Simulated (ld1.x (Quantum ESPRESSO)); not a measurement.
# An RRKJ potential for hafnium, from input to tests

Do these settings give a usable potential? It is generated, then checked for transferability, scattering, ghosts and hardness.

The numbers are computed with ld1.x (Quantum ESPRESSO) 7.5 (PBE, scalar-relativistic, spin-unpolarised reference atom).

## 1. The design

Typed settings, in words:

| Quantity | Value |
| --- | --- |
| element | hafnium (Hf, Z = 72) |
| type | norm-conserving RRKJ (Kleinman–Bylander form) |
| frozen core | [Xe] 4f14 |
| valence charge | 4 |
| reference configuration | 5d3 6s1 6p0 |
| partial waves | 6s (bound): rc 3.00 bohr; 6p (bound, empty): rc 4.15 bohr; 5d (bound): rc 2.30 bohr |
| local potential | the d channel |
| core correction | a·sin(br)/r model core inside 1.20 bohr |

## 2. Generation

Hf.in

```
 &input
   title='Hf', zed=72., rel=1, dft='PBE', iswitch=3,
   config='[Xe] 4f14 5d3 6s1 6p0',
   nld=3, rlderiv=4.50, eminld=-2.0, emaxld=5.0, deld=0.02
 /
 &inputp
   pseudotype=2, tm=.false., rho0=0.01, lloc=2,
   nlcc=.true., rcore=1.20,
   file_pseudopw='Hf.UPF', file_wfcaegen='ae.wfc', file_wfcncgen='nc.wfc', file_beta='beta', file_chi='chi'
 /
3
6S  1  0   1.00   0.00  3.00  3.00  0.0
6P  2  1   0.00   0.00  4.15  4.15  0.0
5D  3  2   3.00   0.00  2.30  2.30  0.0
 &test
   configts(1)='5d3 6s1 6p0'
 /
```

On the command line:

```bash
$ ld1.x < Hf.in > Hf.out
```

Output in Hf.out (without the banner and most projector matrices):

```text
     Program LD1 v.7.5
     --------------------------- All-electron run ----------------------------

     Hf
     scalar relativistic calculation

     atomic number is 72.00
     dft =PBE   lsd =0 sic =0 latt =0  beta=0.20 tr2=1.0E-14
     Exchange-correlation= PBE
                           (   1   4   3   4   0   0   0)
     mesh =1271 r(mesh) =  99.31870 a.u. xmin = -7.00 dx = 0.01250
     1 Ry =  13.60569312 eV, c = 137.03599908

     n l     nl                  e(Ry)          e(Ha)          e(eV)
     1 0     1S 1( 2.00)     -4798.5168     -2399.2584    -65287.1464
     2 0     2S 1( 2.00)      -820.5458      -410.2729    -11164.0944
     2 1     2P 1( 6.00)      -720.4161      -360.2081     -9801.7609
     3 0     3S 1( 2.00)      -186.8886       -93.4443     -2542.7486
     3 1     3P 1( 6.00)      -156.9802       -78.4901     -2135.8248
     4 0     4S 1( 2.00)       -37.5727       -18.7863      -511.2023
     4 1     4P 1( 6.00)       -27.7624       -13.8812      -377.7265
     3 2     3D 1(10.00)      -121.6043       -60.8021     -1654.5106
     5 0     5S 1( 2.00)        -4.8236        -2.4118       -65.6280
     5 1     5P 1( 6.00)        -2.5208        -1.2604       -34.2975
     4 2     4D 1(10.00)       -15.0899        -7.5450      -205.3090
     4 3     4F 1(14.00)        -1.1368        -0.5684       -15.4673
     5 2     5D 1( 3.00)        -0.1460        -0.0730        -1.9868
     6 0     6S 1( 1.00)        -0.3482        -0.1741        -4.7369
     6 1     6P 1( 0.00)        -0.0939        -0.0470        -1.2782

     final scf error:  6.5E-15 reached in  28 iterations

     Etot =  -30156.252406 Ry,  -15078.126203 Ha, -410296.715971 eV

     Ekin =   33046.393428 Ry,   16523.196714 Ha,  449619.087804 eV
     Encl =  -74406.815227 Ry,  -37203.407614 Ha,-1012356.294243 eV
     Eh   =   11819.445539 Ry,    5909.722769 Ha,  160811.748882 eV
     Exc  =    -615.276145 Ry,    -307.638072 Ha,   -8371.258414 eV

     normalization and overlap integrals

     s(1S/1S) =  1.000000  <r> =   0.0190  <r2> =    0.0005  r(max) =   0.0120
     s(2S/2S) =  1.000000  <r> =   0.0804  <r2> =    0.0076  r(max) =   0.0679
     s(2P/2P) =  1.000000  <r> =   0.0717  <r2> =    0.0063  r(max) =   0.0556
     s(3S/3S) =  1.000000  <r> =   0.2086  <r2> =    0.0498  r(max) =   0.1917
     s(3P/3P) =  1.000000  <r> =   0.2085  <r2> =    0.0504  r(max) =   0.1893
     s(4S/4S) =  1.000000  <r> =   0.4682  <r2> =    0.2475  r(max) =   0.4375
     s(4P/4P) =  1.000000  <r> =   0.4976  <r2> =    0.2818  r(max) =   0.4599
     s(3D/3D) =  1.000000  <r> =   0.1890  <r2> =    0.0419  r(max) =   0.1550
     s(5S/5S) =  1.000000  <r> =   1.1366  <r2> =    1.4546  r(max) =   1.0109
     s(5P/5P) =  1.000000  <r> =   1.3479  <r2> =    2.0698  r(max) =   1.1599
     s(4D/4D) =  1.000000  <r> =   0.5351  <r2> =    0.3322  r(max) =   0.4716
     s(4F/4F) =  1.000000  <r> =   0.6782  <r2> =    0.5984  r(max) =   0.4542
     s(5D/5D) =  1.000000  <r> =   2.7044  <r2> =    9.4226  r(max) =   1.7304
     s(6S/6S) =  1.000000  <r> =   3.5435  <r2> =   14.3820  r(max) =   2.9619
     s(6P/6P) =  1.000000  <r> =   5.4124  <r2> =   34.3644  r(max) =   4.2560

     ------------------------ End of All-electron run ------------------------

     --------------------- Generating NC pseudopotential ---------------------

      Generating local pot.: lloc=2, matching radius rcloc =   2.3000

      Computing core charge for nlcc:

       r > 1.20 : true rho core
       r < 1.20 : rho core = a sin(br)/r    a=  15.49  b=   2.03

      Integrated core pseudo-charge :  15.03

      Wfc   6S  rcut= 2.999  Estimated cut-off energy=        4.97 Ry
      Using 4 Bessel functions for this wfc, rho(0) = 0.010
      This function has    0 nodes for 0 < r <    2.999

      Wfc   6P  rcut= 4.151  Estimated cut-off energy=       10.06 Ry
      This function has    0 nodes for 0 < r <    4.151

     ------------------- End of pseudopotential generation -------------------

     [... the all-electron block is printed once more ...]


     Computing logarithmic derivative in   4.50237
     Computing logarithmic derivative in   4.50237
     Computing the partial wave expansion
     R is outside the sphere for l=    0 j= 0.00
     R is outside the sphere for l=    1 j= 0.00
       no projector for channel:   2

     ---------------------- Testing the pseudopotential ----------------------

     Hf
     scalar relativistic calculation

     atomic number is 72.00   valence charge is  4.00
     dft =PBE   lsd =0 sic =0 latt =0  beta=0.20 tr2=1.0E-14
     mesh =1271 r(mesh) =  99.31870 xmin = -7.00 dx = 0.01250

     n l     nl             e AE (Ry)        e PS (Ry)    De AE-PS (Ry)
     3 2     5D   1( 3.00)       -0.14602       -0.14602       -0.00000
     1 0     6S   1( 1.00)       -0.34816       -0.34816        0.00000
     2 1     6P   1( 0.00)       -0.09394       -0.09394        0.00000

     eps = 2.4E-15  iter = 11

     Etot =  -30156.252406 Ry,  -15078.126203 Ha, -410296.715971 eV
     Etotps =   -28.513195 Ry,     -14.256597 Ha,    -387.941774 eV

     Ekin =       6.486839 Ry,       3.243420 Ha,      88.257942 eV
     Encl =     -14.627094 Ry,      -7.313547 Ha,    -199.011756 eV
     Ehrt =       5.040985 Ry,       2.520492 Ha,      68.586091 eV
     Ecxc =     -25.794899 Ry,     -12.897449 Ha,    -350.957476 eV
     (Ecc =     -22.942567 Ry,     -11.471283 Ha,    -312.149526 eV)
     Epseu=       0.380975 Ry,       0.190487 Ha,       5.183425 eV

     ---------------------- End of pseudopotential test ----------------------
```

Run time: 2.1 s. Hardware: 1 thread of Neoverse-V1, shared host. This counts the later configuration tests of the new file too.

All-electron and pseudo partial waves u(r) = r·R(r), from the program's wave files:

```tsv
r (bohr)	6s AE	6s PS
0.208	-0.0537	0.0704
0.415	0.1496	0.1226
0.622	-0.1091	0.1482
0.830	-0.2655	0.1521
1.038	-0.2335	0.1504
1.245	-0.0994	0.1624
1.453	0.0652	0.2018
1.660	0.2193	0.2695
1.868	0.3479	0.3553
2.075	0.4458	0.4414
2.282	0.5155	0.5126
2.490	0.5611	0.5611
2.698	0.5865	0.5870
2.905	0.5959	0.5960
3.113	0.5928	0.5928
3.320	0.5801	0.5801
3.528	0.5601	0.5601
3.735	0.5351	0.5351
3.943	0.5065	0.5065
4.150	0.4759	0.4759
4.358	0.4442	0.4442
4.565	0.4124	0.4124
4.773	0.3810	0.3810
4.980	0.3508	0.3508
5.188	0.3216	0.3216
5.395	0.2942	0.2942
```

(Continued in part 2 of 2.)
